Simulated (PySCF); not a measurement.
**C₆H₈F₂: runs on many settings**

Aim: see how C₆H₈F₂ (`C=CC(=C)[C@@H](F)CF`) answers to the choice of functional, basis, grid and SCF options.

The runs use PySCF 2.14.0, with density-fitted response routines of our own; the level of theory stands in each step. All values are computed, except where a source is named. Atoms count from 0, in the outputs and in this text.

## Step 1: Starting geometry

16 atoms, charge 0, multiplicity 1; geometry from: GFN2-xTB.

Bonds of the start (Å): C0–C1 1.33, C1–C2 1.46, C2–C3 1.33, C2–C4 1.51, C4–F5 1.38, C4–C6 1.53, C6–F7 1.37, C0–H8 1.08, C0–H9 1.08, C1–H10 1.08, C3–H11 1.08, C3–H12 1.08, C4–H13 1.10, C6–H14 1.09, C6–H15 1.09.

## Step 2: Nuclear shieldings: PBE0/pcSseg-1

What the job is given:

```
{"job": {"kind": "nmr", "xc": "PBE0", "basis": "pcSseg-1"}, "charge": 0, "multiplicity": 1}
C      0.127212    -1.564571    -1.432406
C     -0.855974    -0.796490    -0.975994
C     -0.719815     0.401383    -0.158113
C     -1.785971     1.085380     0.254085
C      0.677197     0.839965     0.214727
F      0.671043     2.153776     0.636369
C      1.264115    -0.032097     1.330785
F      2.605278    -0.239845     1.135101
H     -0.084407    -2.430926    -2.035343
H      1.168331    -1.376049    -1.234080
H     -1.879965    -1.050278    -1.217375
H     -2.783303     0.779694    -0.010957
H     -1.692305     1.975216     0.851209
H      1.340768     0.812322    -0.658919
H      1.149823     0.468914     2.296487
H      0.790375    -1.017450     1.352062
```

Method: GIAO PBE0/pcSseg-1 NMR shielding, non-relativistic, gas phase.

The run is started by

```console
> OMP_NUM_THREADS=1 python probes_run.py task.json out
```

This one command runs all jobs of the session in turn.

The log of the run:

```text
coarse grid: 13648 points
cycle   1  E = -432.4239786449  dE =  9.668e-01  |g| = 6.656e-01  |ddm| = 3.527e+00
cycle   2  E = -432.3625565934  dE =  6.142e-02  |g| = 9.427e-01  |ddm| = 1.269e+00
cycle   3  E = -432.5014127607  dE = -1.389e-01  |g| = 9.371e-02  |ddm| = 7.992e-01
cycle   4  E = -432.5030554968  dE = -1.643e-03  |g| = 4.126e-02  |ddm| = 1.196e-01
cycle   5  E = -432.5034387369  dE = -3.832e-04  |g| = 1.565e-02  |ddm| = 4.752e-02
cycle   6  E = -432.5034969205  dE = -5.818e-05  |g| = 2.879e-03  |ddm| = 1.379e-02
cycle   7  E = -432.5034988137  dE = -1.893e-06  |g| = 7.189e-04  |ddm| = 2.968e-03
final grid: 133432 points
cycle   8  E = -432.5664179340  dE = -5.630e-05  |g| = 8.398e-03  |ddm| = 3.837e-02
cycle   9  E = -432.5664106541  dE =  7.280e-06  |g| = 1.074e-02  |ddm| = 1.723e-02
cycle  10  E = -432.5664345184  dE = -2.386e-05  |g| = 1.780e-03  |ddm| = 9.937e-03
cycle  11  E = -432.5664351092  dE = -5.908e-07  |g| = 2.965e-04  |ddm| = 1.545e-03
cycle  12  E = -432.5664351238  dE = -1.462e-08  |g| = 1.724e-04  |ddm| = 3.185e-04
cycle  13  E = -432.5664351304  dE = -6.551e-09  |g| = 1.942e-05  |ddm| = 1.459e-04
cycle  14  E = -432.5664351305  dE = -7.560e-11  |g| = 6.875e-06  |ddm| = 2.636e-05
converged SCF energy = -432.5664351305

GIAO shielding tensors (ppm)
atom      isotropic    diamagn.    paramagn.     s11        s22        s33       span
  0 C       65.866     256.944    -191.078    -38.868     64.629    171.837    210.705
  1 C       42.710     252.776    -210.066    -69.176     51.860    145.444    214.620
  2 C       37.103     262.821    -225.719    -73.643     34.996    149.955    223.598
  3 C       61.544     251.174    -189.631    -40.706     60.109    165.228    205.934
  4 C       88.825     241.133    -152.308     67.288     77.421    121.767     54.479
  5 F      392.165     472.451     -80.286    348.745    392.311    435.439     86.694
  6 C       94.035     246.291    -152.255     65.648     80.262    136.196     70.549
  7 F      412.526     470.722     -58.196    365.202    400.017    472.359    107.157
  8 H       26.157      28.775      -2.617     24.637     25.013     28.822      4.185
  9 H       26.209      32.921      -6.712     23.742     24.868     30.018      6.276
 10 H       24.992      31.742      -6.750     23.042     23.755     28.178      5.136
 11 H       26.118      30.751      -4.633     23.481     25.326     29.546      6.065
 12 H       25.846      31.023      -5.177     22.953     23.995     30.588      7.635
 13 H       25.834      30.467      -4.632     23.015     24.928     29.561      6.546
 14 H       26.687      29.251      -2.564     23.037     27.603     29.422      6.385
 15 H       26.976      30.459      -3.483     23.902     27.559     29.467      5.565
```

Wall time 26 s (1 thread of Intel Xeon Platinum 8488C, shared host); peak memory 0.78 GiB.

Shifts follow as δ = σ(reference) − σ, with reference shieldings (ppm) from runs at the same level and on the same kind of geometry: ¹H TMS 31.72, ¹³C TMS 186.9, ¹⁹F CFCl3 170.9. The references are single molecules in the gas phase, so shifts against H2O, NH3, PH3, H3PO4 or CFCl3 are not on the usual liquid scales and can be off by tens of ppm.

```tsv
atoms	environment	σ (ppm)	δ (ppm)	δ scaled to CDCl3
C2	fully substituted alkene carbon	37.1	149.8	144.3
C1	alkene CH	42.7	144.2	138.8
C3	terminal =CH2 carbon	61.5	125.4	120.5
C0	terminal =CH2 carbon	65.9	121.1	116.2
C4	allylic sp3 CH bonded to F	88.8	98.1	93.8
C6	sp3 CH2 bonded to F	94.0	92.9	88.7
H10	hydrogen on an alkene CH	24.99	6.73	6.45
H13	hydrogen on an allylic sp3 CH bonded to F	25.83	5.88	5.65
H12	hydrogen on a terminal =CH2 carbon	25.85	5.87	5.64
H11	hydrogen on a terminal =CH2 carbon	26.12	5.60	5.38
H8	hydrogen on a terminal =CH2 carbon	26.16	5.56	5.35
H9	hydrogen on a terminal =CH2 carbon	26.21	5.51	5.30
H14	hydrogen on an sp3 CH2 bonded to F	26.69	5.03	4.85
H15	hydrogen on an sp3 CH2 bonded to F	26.98	4.74	4.58
F5	fluorine on an sp3 carbon	392.2	-221.2	–
F7	fluorine on an sp3 carbon	412.5	-241.6	–
```

The scaled column applies a straight-line fit of computed shieldings to shifts measured in CDCl3; 19F shifts take a fit of their own (root-mean-square error 0.16 ppm for H, 1.9 ppm for C).

The run also stored atomic charges by several schemes (e):

```tsv
atoms	Mulliken	IAO	Hirshfeld	ESP fit
C0	-0.15	-0.32	-0.09	-0.41
C1	-0.10	-0.14	-0.04	-0.15
C2	-0.43	-0.02	-0.01	0.00
C3	-0.03	-0.30	-0.09	-0.45
C4	0.23	0.16	0.06	0.27
F5	-0.33	-0.32	-0.10	-0.25
C6	0.18	0.03	0.02	-0.02
F7	-0.34	-0.33	-0.12	-0.23
```

Mayer bond orders: C0–C1 1.93, C1–C2 1.07, C2–C3 1.91, C2–C4 0.97, C4–F5 0.88, C4–C6 0.97, C6–F7 0.88.

## Step 3: Ultraviolet spectrum: PBE0/def2-SVPD

Settings changed since step 2:

```diff
@@ -1,2 +1,2 @@
-{"job": {"kind": "nmr", "xc": "PBE0", "basis": "pcSseg-1"}, "charge": 0, "multiplicity": 1}
+{"job": {"kind": "uv", "xc": "PBE0", "basis": "def2-SVPD", "nstates": 6, "ntriplets": 2}, "charge": 0, "multiplicity": 1}
 C      0.127212    -1.564571    -1.432406
```

With the program's defaults for keys left out, this is: TDDFT PBE0/def2-SVPD, vertical, gas phase, core orbitals frozen in the response.

The log of the run:

```text
coarse grid: 13648 points
cycle   1  E = -432.1805945047  dE =  8.950e-01  |g| = 6.113e-01  |ddm| = 6.835e+00
cycle   2  E = -432.1210107449  dE =  5.958e-02  |g| = 8.754e-01  |ddm| = 1.917e+00
cycle   3  E = -432.2510184336  dE = -1.300e-01  |g| = 9.122e-02  |ddm| = 1.021e+00
cycle   4  E = -432.2525871153  dE = -1.569e-03  |g| = 3.803e-02  |ddm| = 2.546e-01
cycle   5  E = -432.2529253475  dE = -3.382e-04  |g| = 1.472e-02  |ddm| = 9.330e-02
cycle   6  E = -432.2529778503  dE = -5.250e-05  |g| = 3.086e-03  |ddm| = 2.608e-02
cycle   7  E = -432.2529801550  dE = -2.305e-06  |g| = 6.234e-04  |ddm| = 6.642e-03
final grid: 133432 points
cycle   8  E = -432.3163652807  dE = -5.719e-05  |g| = 8.251e-03  |ddm| = 1.972e-01
cycle   9  E = -432.3163571910  dE =  8.090e-06  |g| = 1.073e-02  |ddm| = 3.869e-02
cycle  10  E = -432.3163813570  dE = -2.417e-05  |g| = 1.690e-03  |ddm| = 1.855e-02
cycle  11  E = -432.3163819324  dE = -5.753e-07  |g| = 2.809e-04  |ddm| = 2.789e-03
cycle  12  E = -432.3163819451  dE = -1.272e-08  |g| = 1.687e-04  |ddm| = 7.920e-04
cycle  13  E = -432.3163819517  dE = -6.664e-09  |g| = 2.560e-05  |ddm| = 3.259e-04
cycle  14  E = -432.3163819519  dE = -1.477e-10  |g| = 7.441e-06  |ddm| = 9.868e-05
converged SCF energy = -432.3163819519

Static polarisability (au): isotropic 76.519, principal 55.213 73.192 101.152

Singlet excitations
state   eV       nm        f      main configurations
  1   5.8407    212.3   0.55109   H->L 0.97
  2   6.7736    183.0   0.00514   H-2->L 0.52, H-1->L 0.39
  3   6.8956    179.8   0.00112   H->L+1 0.94
  4   6.9137    179.3   0.00207   H-1->L 0.41, H-2->L 0.36, H->L+3 0.12
  5   7.2703    170.5   0.02371   H->L+2 0.82
  6   7.4399    166.6   0.01773   H-3->L 0.63, H->L+3 0.28

Triplet excitations (Tamm-Dancoff, eV): 3.2300 5.0553
```

Run time: 41 s. Hardware: 1 thread of Intel Xeon Platinum 8488C, shared host; peak memory 0.88 GiB.

Frontier orbitals and where they lie:

```tsv
orbital	eV	atoms
HOMO−3	-9.85	F7 31 %, C6 19 %, F5 17 %
HOMO−2	-9.58	F5 21 %, C2 16 %, C4 15 %
HOMO−1	-9.19	C1 18 %, C2 12 %, C4 12 %
HOMO	-7.25	C3 25 %, C0 24 %, C2 19 %
LUMO	-1.26	C3 26 %, C0 23 %, C2 16 %
LUMO+1	0.80	C3 16 %, C1 14 %, C0 13 %
LUMO+2	1.12	C3 10 %, C0 10 %, F7 9 %
```

With each of the 6 states as a Gaussian band of 0.4 eV half-width at 1/e, the curve within the window shown has maxima at 212 nm (ε 22,000), 169 nm (ε 1,700) L/(mol cm). Beyond the last state computed it falls off for lack of states. The curve at chosen wavelengths:

nm, ε (L/mol/cm) and a bar:
```
      160        653 
      163       1116 #
      166       1512 #
      169       1677 #
      172       1575 #
      175       1302 #
      178        995 
      181        753 
      184        656 
      187        825 
      190       1479 #
      193       2918 ###
      196       5396 #######
      200      10287 #############
      203      14581 ###################
      206      18535 #########################
      209      21303 #############################
      212      22314 ##############################
      215      21460 #############################
      218      19080 ##########################
      221      15785 #####################
      224      12222 ################
      227       8905 ###########
      230       6136 ########
      233       4017 #####
      236       2509 ###
```

Ground-state properties from the same run:

```tsv
property	computed
dipole moment (D)	2.37
polarisability (Å³)	11.34
HOMO–LUMO gap (eV)	5.99
−ε(HOMO) (eV)	7.25
```

## Step 4: NMR shieldings: revPBE/6-311G** in methanol

Settings changed since step 3:

```diff
@@ -1,2 +1,2 @@
-{"job": {"kind": "uv", "xc": "PBE0", "basis": "def2-SVPD", "nstates": 6, "ntriplets": 2}, "charge": 0, "multiplicity": 1}
+{"job": {"kind": "nmr", "xc": "revPBE", "basis": "6-311G**", "solvent": "methanol", "pop": false}, "charge": 0, "multiplicity": 1}
 C      0.127212    -1.564571    -1.432406
```

Method: GIAO revPBE/6-311G** NMR shielding, non-relativistic, IEF-PCM methanol.

The log of the run:

```text
coarse grid: 13648 points
cycle   1  E = -432.9531802685  dE =  7.811e-01  |g| = 7.555e-01  |ddm| = 3.205e+00
cycle   2  E = -432.7985032767  dE =  1.547e-01  |g| = 1.247e+00  |ddm| = 1.682e+00
cycle   3  E = -433.0517255331  dE = -2.532e-01  |g| = 1.863e-01  |ddm| = 1.140e+00
cycle   4  E = -433.0588169310  dE = -7.091e-03  |g| = 5.877e-02  |ddm| = 1.899e-01
cycle   5  E = -433.0594209248  dE = -6.040e-04  |g| = 3.385e-02  |ddm| = 6.174e-02
cycle   6  E = -433.0597084816  dE = -2.876e-04  |g| = 4.410e-03  |ddm| = 2.390e-02
cycle   7  E = -433.0597119181  dE = -3.436e-06  |g| = 2.367e-03  |ddm| = 4.543e-03
final grid: 133432 points
cycle   8  E = -433.0630709422  dE = -1.115e-04  |g| = 1.215e-02  |ddm| = 6.696e-02
cycle   9  E = -433.0630049390  dE =  6.600e-05  |g| = 1.993e-02  |ddm| = 2.607e-02
cycle  10  E = -433.0631038428  dE = -9.890e-05  |g| = 4.983e-03  |ddm| = 1.771e-02
cycle  11  E = -433.0631097134  dE = -5.871e-06  |g| = 7.553e-04  |ddm| = 3.762e-03
cycle  12  E = -433.0631098193  dE = -1.059e-07  |g| = 4.163e-04  |ddm| = 8.238e-04
cycle  13  E = -433.0631098508  dE = -3.152e-08  |g| = 6.085e-05  |ddm| = 3.091e-04
cycle  14  E = -433.0631098511  dE = -3.376e-10  |g| = 5.026e-05  |ddm| = 7.572e-05
cycle  15  E = -433.0631098518  dE = -6.451e-10  |g| = 5.558e-06  |ddm| = 3.568e-05
converged SCF energy = -433.0631098518

GIAO shielding tensors (ppm)
atom      isotropic    diamagn.    paramagn.     s11        s22        s33       span
  0 C       71.449     255.200    -183.751    -24.163     66.841    171.669    195.832
  1 C       47.701     251.715    -204.014    -55.334     54.619    143.816    199.150
  2 C       39.915     259.457    -219.543    -61.321     33.729    147.335    208.656
  3 C       69.265     251.514    -182.249    -22.789     64.661    165.922    188.711
  4 C       86.941     246.142    -159.200     64.858     75.416    120.549     55.691
  5 F      388.581     467.990     -79.409    341.497    389.557    434.688     93.191
  6 C       93.260     249.350    -156.090     64.006     79.639    136.135     72.130
  7 F      406.375     468.174     -61.798    357.179    392.395    469.552    112.373
  8 H       26.570      29.886      -3.316     25.225     25.723     28.762      3.537
  9 H       26.609      33.047      -6.438     24.223     25.461     30.142      5.919
 10 H       25.146      31.573      -6.427     23.529     23.611     28.298      4.770
 11 H       26.519      31.219      -4.699     24.089     25.983     29.486      5.398
 12 H       26.435      31.727      -5.292     23.493     24.906     30.906      7.413
 13 H       25.923      31.587      -5.664     23.150     24.771     29.848      6.698
 14 H       26.972      29.897      -2.926     23.411     27.781     29.723      6.311
 15 H       27.033      31.035      -4.002     24.068     27.445     29.588      5.520
```

It took 25 s on 1 thread of Intel Xeon Platinum 8488C, shared host; peak memory 0.77 GiB.

This run: σ C2 39.9, C1 47.7, C3 69.3, C0 71.4, H10 25.15, H13 25.92 ppm.

## Step 5: NMR shieldings: PBE0/def2-SVPD

Settings changed since step 4:

```diff
@@ -1,2 +1,2 @@
-{"job": {"kind": "nmr", "xc": "revPBE", "basis": "6-311G**", "solvent": "methanol", "pop": false}, "charge": 0, "multiplicity": 1}
+{"job": {"kind": "nmr", "xc": "PBE0", "basis": "def2-SVPD", "pop": true, "gauge": [10, 10, 10], "scf": {"max_cycle": 57}}, "charge": 0, "multiplicity": 1}
 C      0.127212    -1.564571    -1.432406
```

Method: common gauge origin PBE0/def2-SVPD NMR shielding, non-relativistic, gas phase.

The log of the run:

```text
final grid: 133432 points
cycle   1  E = -432.2439742815  dE =  9.003e-01  |g| = 6.131e-01  |ddm| = 6.848e+00
cycle   2  E = -432.1821522584  dE =  6.182e-02  |g| = 8.848e-01  |ddm| = 1.911e+00
cycle   3  E = -432.3144513129  dE = -1.323e-01  |g| = 9.037e-02  |ddm| = 1.027e+00
cycle   4  E = -432.3159919003  dE = -1.541e-03  |g| = 3.784e-02  |ddm| = 2.550e-01
cycle   5  E = -432.3163277328  dE = -3.358e-04  |g| = 1.461e-02  |ddm| = 9.320e-02
cycle   6  E = -432.3163795750  dE = -5.184e-05  |g| = 3.061e-03  |ddm| = 2.594e-02
cycle   7  E = -432.3163818520  dE = -2.277e-06  |g| = 6.178e-04  |ddm| = 6.630e-03
cycle   8  E = -432.3163819363  dE = -8.437e-08  |g| = 2.394e-04  |ddm| = 1.728e-03
cycle   9  E = -432.3163819501  dE = -1.374e-08  |g| = 8.362e-05  |ddm| = 5.604e-04
cycle  10  E = -432.3163819519  dE = -1.801e-09  |g| = 7.655e-06  |ddm| = 1.894e-04
cycle  11  E = -432.3163819519  dE = -1.603e-11  |g| = 2.625e-06  |ddm| = 3.034e-05
converged SCF energy = -432.3163819519

GIAO shielding tensors (ppm)
atom      isotropic    diamagn.    paramagn.     s11        s22        s33       span
  0 C      -26.045    -188.243     162.198   -215.067      7.751    129.180    344.247
  1 C     -107.210    -352.045     244.835   -224.816   -100.998      4.184    229.000
  2 C       35.239     190.315    -155.076    -29.848     17.367    118.199    148.047
  3 C       47.138     141.040     -93.902   -201.870    114.776    228.507    430.376
  4 C      100.179     478.638    -378.459     -7.183     40.199    267.520    274.703
  5 F      698.738    1352.895    -654.158    322.699    818.348    955.166    632.467
  6 C      145.511     603.361    -457.850    -19.990    150.410    306.112    326.102
  7 F      572.214     996.157    -423.943    231.430    679.245    805.966    574.535
  8 H     -319.577   -1297.419     977.842   -582.547   -452.678     76.493    659.040
  9 H      136.514     395.979    -259.466   -162.921    165.516    406.946    569.868
 10 H     -344.743   -1366.428    1021.685   -628.009   -486.170     79.949    707.957
 11 H     -253.073   -1018.406     765.333   -520.905   -365.238    126.925    647.830
 12 H      219.899     754.149    -534.250   -116.425    286.089    490.032    606.457
 13 H       27.306      64.794     -37.488   -266.291      7.470    340.739    607.030
 14 H      296.980    1130.806    -833.826    -41.907    412.145    520.702    562.609
 15 H     -129.700    -554.561     424.861   -355.043   -220.185    186.129    541.172
```

Wall time 29 s (1 thread of Intel Xeon Platinum 8488C, shared host); peak memory 0.84 GiB.

The run ended normally, but its values are not to be used for the molecule: a common gauge origin replaces GIAOs, so the shieldings depend on where the origin lies. Its shieldings differ from those of step 2 (PBE0/pcSseg-1) by up to 370 ppm (H10).

(Continued in part 2 of 2.)
